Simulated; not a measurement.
# CaBe3: the cost of one run

Computed with an electronic-structure code (DFT PBE, scalar-relativistic, plane waves, PAW, unless a step's input says otherwise).

### Step 1. The starting structure

Symmetry: Pmm2, No. 25, orthorhombic system. Conventional cell: a = 3.529 Å, b = 5.374 Å, c = 5.797 Å, α = 90.00°, β = 90.00°, γ = 90.00°. Ca (site symmetry mm2) is surrounded by 10 Mg at 3.34 to 3.44 Å and 2 Ca at 3.53 Å. Mg (site symmetry mm2) is surrounded by 8 Mg at 3.26 to 3.53 Å and 4 Ca at 3.34 to 3.44 Å. Mg (site symmetry mm2) has 8 Mg at 3.26 to 3.53 Å and 4 Ca at 3.36 Å as nearest neighbours. Mg (site symmetry mm2) has 10 Mg at 3.27 to 3.53 Å and 2 Ca at 3.38 Å as nearest neighbours.

Structure file:

```cif
data_structure
_symmetry_space_group_name_H-M 'P 1'
_symmetry_Int_Tables_number 1
_cell_length_a 3.5293
_cell_length_b 5.3744
_cell_length_c 5.7975
_cell_angle_alpha 90.000
_cell_angle_beta 90.000
_cell_angle_gamma 90.000
_cell_volume 109.96
loop_
_atom_site_label
_atom_site_type_symbol
_atom_site_fract_x
_atom_site_fract_y
_atom_site_fract_z
_atom_site_occupancy
Ca1 Ca 0.00000 0.00000 0.17340 1
Mg1 Mg 0.50000 0.00000 0.66313 1
Mg2 Mg 0.50000 0.50000 0.34401 1
Mg3 Mg 0.00000 0.50000 0.81946 1
```

The structure comes from the Materials Project (structure only).

### Step 2. One element swapped, cell strained: Mg → Be, first probe

Against the listed cell: Be takes all sites of Mg, and lengths are scaled by 0.865 as a first guess of the size; strain xx, yy, zz, yz, xz, xy = +4.8, +1.0, -3.1, +0.0, +0.0, +0.0 %; atoms moved by 0.10 Å root mean square, at most 0.14 Å.

The input, input.yaml:

```yaml
crystal:
  lattice:
    - [3.1986755694, 0.0, 0.0]
    - [0.0, 4.692831397, 0.0]
    - [0.0, 0.0, 4.857527262]
  atoms:
    - { symbol: Ca, position: [0.0, 0.0, 0.166559479] }
    - { symbol: Be, position: [0.5, 0.0, 0.6399898557] }
    - { symbol: Be, position: [0.5, 0.5, 0.3678988644] }
    - { symbol: Be, position: [0.0, 0.5, 0.825550801] }
basis:
  ecutwfc: 420
kpoints:
  mp_grid: { grid: [6, 4, 4] }
hamiltonian:
  xc: pbe
scf:
  occupations: { method: gaussian, width: 0.1 }
output:
  forces: true
  stress: true
  eigenvalues: true
```

On the command line:

```sh
$ dft run input.yaml --threads 1 --pin off --max-ram 1331MiB --backend cpu --events-out ev --progress --plain --runs-dir out
```

**Question.** How long does this run take on 1 thread of an Arm CPU, shared host, and how much memory does it need?

About 3.8 s, with a peak of 0.32 GiB.
